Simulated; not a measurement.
**C2H4OSi (SMILES OC#C[SiH3]) at CCSD/cc-pVDZ**

Aim: the energy change on altering one bond length of C2H4OSi at CCSD/cc-pVDZ, from 2 runs. 

The results are computed with an electronic-structure code.

73 further runs of the same task are left out: 73 set aside as unsound or not needed. Runs told in other sessions of the task aren't counted.

## 1. Starting point

The species is C2H4OSi (8 atoms), meant as a singlet with charge 0. SMILES: `OC#C[SiH3]`. The shape is that of a PBE0-D4/def2-TZVP optimisation.

Bond lengths: O1–C2 1.296 Å, C2–C3 1.208 Å, C3–Si4 1.808 Å, O1–H5 0.965 Å, Si4–H6 1.485 Å, Si4–H7 1.485 Å, Si4–H8 1.485 Å. Angles: O1–C2–C3 176.6°, C2–C3–Si4 179.5°, C2–O1–H5 110.6°, C3–Si4–H6 110.5°, C3–Si4–H7 109.4°, C3–Si4–H8 110.4°, H6–Si4–H7 108.9°, H6–Si4–H8 108.8°, H7–Si4–H8 108.9°.

## 2. The energy at CCSD/cc-pVDZ

Input file run.yaml:

```yaml
crystal:
  periodic: [false, false, false]
  atoms:
    - {symbol: O, position_ang: [2.579200, 0.927900, 0.488100]}
    - {symbol: C, position_ang: [1.380900, 0.489600, 0.263100]}
    - {symbol: C, position_ang: [0.263000, 0.053700, 0.119800]}
    - {symbol: Si, position_ang: [-1.409600, -0.594800, -0.108400]}
    - {symbol: H, position_ang: [2.920800, 1.394400, -0.284700]}
    - {symbol: H, position_ang: [-2.349500, 0.046300, 0.846200]}
    - {symbol: H, position_ang: [-1.863400, -0.311200, -1.494000]}
    - {symbol: H, position_ang: [-1.429300, -2.063000, 0.114200]}
basis:
  gaussian: {orbitals: cc-pVDZ}
correlation: {method: ccsd, frozen_orbitals: {C: 1, H: 0, O: 1, Si: 5}}
accuracy: high
scf: {omitted_lower_state_checks: [cluster_reference, increment]}
```

On the command line:

```console
dft run run.yaml --threads 1 --pin off --max-ram 2610MiB --events-out events.jsonl --progress --plain --runs-dir runs
```

The program printed, shortened:

```text
Warning: RAYON_NUM_THREADS=1 ignored (pool sized by the plan → 1); use --threads N
Functional definition: HF
  name "HF"
[...]
1782 factors; integrals over basis functions are off by at most 3.8e-9 eV
[...]
mean field -12021.80475330 eV, -441.7931760119 hartree, gradient 1.2e-8 eV, S^2 0.000000; 0 other end points of the search recorded, 0 dependent functions left out
8 core orbitals not correlated: weight in the atoms' cores, before any rotation towards them, 1.000 or more for the frozen orbitals, at most 0.000 for the correlated occupied ones
reference -12021.80475330 eV, -441.7931760119 hartree; 11, 11 occupied and 61, 61 virtual orbitals, 1782 factors
second order -14.53970640 eV of doubles, -0.00000000 eV of singles
cycle   1  -14.88912404 eV  change   -3.5e-1 eV  update   9.9e-2
[...]
cycle  22  -15.46640272 eV  change   9.8e-10 eV  update  5.2e-10
Total energy: -12037.27115602 eV, -442.3615558285 hartree
Checks for a lower state left out: cluster_reference, increment
```

Wall time 9.6 s (1 thread of Arm Neoverse V1, shared host); peak memory 0.41 GiB.

## 3. The distorted shape, same level

Input file molecule.yaml:

```yaml
basis:
  gaussian:
    orbitals: cc-pVDZ
crystal:
  periodic: [false, false, false]
  atoms:
    - symbol: O
      position_ang: [2.758970, 0.993654, 0.521855]
    - symbol: C
      position_ang: [1.380900, 0.489600, 0.263100]
    - symbol: C
      position_ang: [0.263000, 0.053700, 0.119800]
    - symbol: Si
      position_ang: [-1.409600, -0.594800, -0.108400]
    - symbol: H
      position_ang: [3.100570, 1.460154, -0.250945]
    - symbol: H
      position_ang: [-2.349500, 0.046300, 0.846200]
    - symbol: H
      position_ang: [-1.863400, -0.311200, -1.494000]
    - symbol: H
      position_ang: [-1.429300, -2.063000, 0.114200]
scf:
  omitted_lower_state_checks: [cluster_reference, increment]
correlation:
  method: ccsd
  frozen_orbitals: {C: 1, H: 0, O: 1, Si: 5}
accuracy: high
```

On the command line:

```console
dft run molecule.yaml --threads 1 --pin off --max-ram 2610MiB --events-out events.jsonl --progress --plain --runs-dir runs
```

The program printed, shortened:

```text
Warning: RAYON_NUM_THREADS=1 ignored (pool sized by the plan → 1); use --threads N
[... 2 set-up lines as earlier in the session ...]
[...]
1777 factors; integrals over basis functions are off by at most 3.7e-9 eV
[...]
mean field -12021.04357106 eV, -441.7652030804 hartree, gradient 2.0e-8 eV, S^2 0.000000; 0 other end points of the search recorded, 0 dependent functions left out
8 core orbitals not correlated: weight in the atoms' cores, before any rotation towards them, 1.000 or more for the frozen orbitals, at most 0.000 for the correlated occupied ones
reference -12021.04357106 eV, -441.7652030804 hartree; 11, 11 occupied and 61, 61 virtual orbitals, 1777 factors
second order -14.74309892 eV of doubles, -0.00000000 eV of singles
cycle   1  -15.07254520 eV  change   -3.3e-1 eV  update   1.0e-1
[...]
cycle  22  -15.69989576 eV  change  -1.5e-10 eV  update   1.3e-9
Total energy: -12036.74346682 eV, -442.3421636079 hartree
Checks for a lower state left out: cluster_reference, increment
```

Run time: 9.6 s. Hardware: 1 thread of Arm Neoverse V1, shared host; peak memory 0.41 GiB.

## 4. What came out

At CCSD/cc-pVDZ, 8 core orbitals frozen:

| quantity | value |
| --- | --- |
| first shape: total energy | -442.36156 Eh |
| first shape: correlation energy (8 core orbitals frozen) | -568.4 mEh |
| first shape: T1 diagnostic | 0.013 |
| distorted shape: total energy | -442.34216 Eh |
| distorted shape: correlation energy (8 core orbitals frozen) | -577.0 mEh |
| distorted shape: T1 diagnostic | 0.013 |
| energy change with the O1–C2 bond stretched from 1.296 to 1.490 Å | 0.528 eV |

In words: With the O1–C2 bond stretched from 1.296 to 1.490 Å the energy rises by 0.53 eV (50.9 kJ/mol). The first shape isn't relaxed at this level, so the change isn't measured from a minimum.
